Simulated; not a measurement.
# PtSe2O: the cost of one run

Method: DFT PBE+D3(BJ), scalar-relativistic, plane waves, PAW.

The COD entry's cell or inner coordinates are ideal or old and differ from later refinements, so a difference from it is no clean test against experiment.

3 further runs of the same task are left out: 2 that didn't finish, 1 set aside as unsound or not needed.

**1. The system as given**

The structure is trigonal, space group P-3m1 (No. 164). The conventional cell has a = 3.724 Å, b = 3.724 Å, c = 5.062 Å, α = 90.00°, β = 90.00°, γ = 120.00°. Around Pt (site symmetry -3m) lie 6 Se at 2.49 Å. Se (site symmetry 3m) is surrounded by 3 Pt at 2.49 Å.

Coordinates:

```
Pt Se
1.0
     3.72400    0.00000    0.00000
    -1.86200    3.22508    0.00000
     0.00000    0.00000    5.06200
Pt Se
1 2
Direct
  0.00000 0.00000 0.00000
  0.33333 0.66667 0.25000
  0.66667 0.33333 0.75000
```

Source of the structure: the Crystallography Open Database.

**8. The grid**

Atoms count from 1 in the order of the input.

O is moved over the surface cell; relaxed at each place: the height of the adsorbate's atoms; substrate rigid; the origin of the map has the adsorbate above Se3.

First coordinate, position of O4 along the first surface vector, from above Se3: 6 values from 0.000 to 0.833, periodic. Second coordinate, position of O4 along the second surface vector, from above Se3: 6 values from 0.000 to 0.833, periodic.

Relaxed at each point: the height of the adsorbate's atoms; substrate rigid. Points are written as (first, second).

The two vectors of the plane (Å): (3.707, 0.000, 0.000); (-1.853, 3.210, 0.000).

(The set-up runs are not shown.)

**9. Grid point (0/6, 0/6) of the map's two axes**

The input, input.yaml:

```yaml
crystal:
  lattice:
    - [3.7070359042, 0.0, 0.0]
    - [-1.8535179521, 3.2103872658, 0.0]
    - [0.0, 0.0, 18.1490805486]
  atoms:
    - { symbol: Se, position: [0.6666666667, 0.3333333333, 0.2203968399] }
    - { symbol: Pt, position: [0.0, 0.0, 0.2933779626] }
    - { symbol: Se, position: [0.3333333333, 0.6666666667, 0.3663590853] }
    - { symbol: O, position: [0.3333333333, 0.6666666667, 0.4688436158], spin: 2.0 }
basis:
  ecutwfc: 420
kpoints:
  mp_grid: { grid: [9, 9, 1] }
hamiltonian:
  xc: pbe
  pseudopotentials: { kind: paw, paw: { folder: soft_1 } }
  dispersion: d3bj
scf:
  occupations: { method: gaussian, width: 0.05 }
output:
  forces: true
  eigenvalues: true
  populations: true
magnetization:
  spin_polarized: true
relax:
  adjacent_minimum: "off"
  f_tol: 0.025
  max_steps: 16
  constraints: [{ sites: [0, 1, 2] }, { sites: [3], fix: xy }]
efield:
  axis: 3
  dipole_correction: true
  ramp_width: 0.04
```

Launch:

```sh
> dft run input.yaml --threads 1 --pin off --max-ram 3072MiB --backend cpu --events-out ev --progress --plain --runs-dir out
```

What time and memory should one allow on 1 thread of Intel Xeon Platinum 8488C (Sapphire Rapids), shared host?

About 2.3 min, with a peak of 0.57 GiB.
